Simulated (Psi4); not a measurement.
# ZnHF (SMILES [F][ZnH]): B3LYP/def2-SVPD (sweep point 2)

Aim: a geometry optimisation of ZnHF. 

The results are computed with Psi4 1.11.

1 further run of the same task is left out (set aside as unsound or not needed).

## Step 1: The molecule

The species is ZnHF (3 atoms), meant as a singlet with charge 0. As SMILES, `[F][ZnH]`. Geometry: a GFN2-xTB relaxation, a rough one for these elements and not checked as a minimum. The run starts from this shape.

Bond lengths: F1–Zn2 1.666 Å, Zn2–H3 1.446 Å. Angles: F1–Zn2–H3 179.8°.

## Step 2: A structure relaxation at B3LYP/def2-SVPD (sweep point 2)

input.dat reads:

```
memory 1.6 GB

molecule system {
  0 1
  F     -1.269770     0.743230    -0.610620
  Zn     0.059230    -0.032330     0.028750
  H      1.210540    -0.710900     0.581870
  symmetry c1
}

set basis def2-SVPD
set puream true
set scf_type pk
set dft_radial_points 99
set dft_spherical_points 590
set g_convergence gau_tight
set geom_maxiter 50

e = optimize('b3lyp')
```

Run with:

```sh
psi4 input.dat output.dat -n 1
```

output.dat:

```text
[...]
  Running in c1 symmetry.
[...]
  Nuclear repulsion =   98.252244035252431
[...]
  Multiplicity = 1
[...]
  Nalpha       = 20
  Nbeta        = 20
[...]
    Number of basis functions: 65
[...]
   @RKS iter   1: -1877.76418611061604   -1.38586e+00   3.54718e-02 ADIIS/DIIS
[...]
   @RKS iter   4: -1879.59288642799697   -8.18545e-12   2.85106e-09 DIIS
[...]
    Orbital Energies [Eh]
    ---------------------
    Doubly Occupied:
       1A   -347.319179     2A    -42.278253     3A    -37.271464
       4A    -37.271464     5A    -37.269435     6A    -24.633226
       7A     -4.867090     8A     -3.259906     9A     -3.259906
      10A     -3.256891    11A     -1.079591    12A     -0.553973
      13A     -0.537924    14A     -0.537924    15A     -0.535225
      16A     -0.535225    17A     -0.394685    18A     -0.360951
      19A     -0.360951    20A     -0.350264
[...]
  @RKS Final Energy: -1879.59288642799697
   => Energetics <=
    Nuclear Repulsion Energy =             92.8717112963844329
    One-Electron Energy =               -2806.5091684075478042
    Two-Electron Energy =                 900.0601010991452995
    DFT Exchange-Correlation Energy =     -66.0155304159790717
    Empirical Dispersion Energy =           0.0000000000000000
    VV10 Nonlocal Energy =                  0.0000000000000000
    Total Energy =                      -1879.5928864279969730
[...]
 Multipole Moments:
 ------------------------------------------------------------------------------------
     Multipole            Electronic (a.u.)      Nuclear  (a.u.)        Total (a.u.)
 ------------------------------------------------------------------------------------
 L = 1.  Multiply by 2.5417464519 to convert [e a0] to [Debye]
 Dipole X            :          0.0002644           -0.0001727            0.0000917
 Dipole Y            :          0.0000000           -0.0000000            0.0000000
 Dipole Z            :          0.7384538           -1.6584149           -0.9199611
 Magnitude           :                                                    0.9199611
[...]
  -Total Gradient:
     Atom            X                  Y                   Z
    ------   -----------------  -----------------  -----------------
       1       -0.000001987344    -0.000000000199     0.000000701711
       2        0.000004320534     0.000000000432     0.000000641690
       3       -0.000002331384    -0.000000000233     0.000001314984
[...]
    Final optimized geometry and variables:
    Molecular point group: c1
    Full point group: C1
    Geometry (in Angstrom), charge = 0, multiplicity = 1:
    F            0.000002110862    -0.000000002673     1.384898844242
    ZN           0.000002110862     0.000000001006    -0.381807834712
    H           -0.000173689501    -0.000000013403    -1.887449940037
    Psi4 run time: 0:00:39.18
[...]
```

The script printed:

```text
Optimizer: Optimization complete!
```

It took 40 s on 1 thread of Intel Xeon Platinum 8488C (Sapphire Rapids), shared host; peak memory 0.56 GiB.

Steps, from the record of the run:

```tsv
step	energy from the first frame kept (eV)	largest force (eV/Å)
0	0.0000	3.0126
1	-0.1561	0.6156
2	-0.1643	0.1415
3	-0.1647	0.0358
4	-0.1647	0.0101
5	-0.1647	0.0026
6	-0.1647	0.0007
7	-0.1647	0.0002
```

After the run. Bond lengths: F1–Zn2 1.767 Å, Zn2–H3 1.506 Å. Angles: F1–Zn2–H3 180.0°.

## Step 3: Results

At B3LYP/def2-SVPD (sweep point 2):

| quantity | value |
| --- | --- |
| total energy at the end | -1879.59289 Eh |
| dipole moment | 2.34 D |
| HOMO energy | -9.53 eV |
| LUMO energy | -0.98 eV |
| HOMO–LUMO gap | 8.55 eV |

**Reading.** At the final geometry: Bond lengths: F1–Zn2 1.767 Å, Zn2–H3 1.506 Å. Angles: F1–Zn2–H3 180.0°. The optimisation took 8 steps and changed the energy by -0.165 eV.
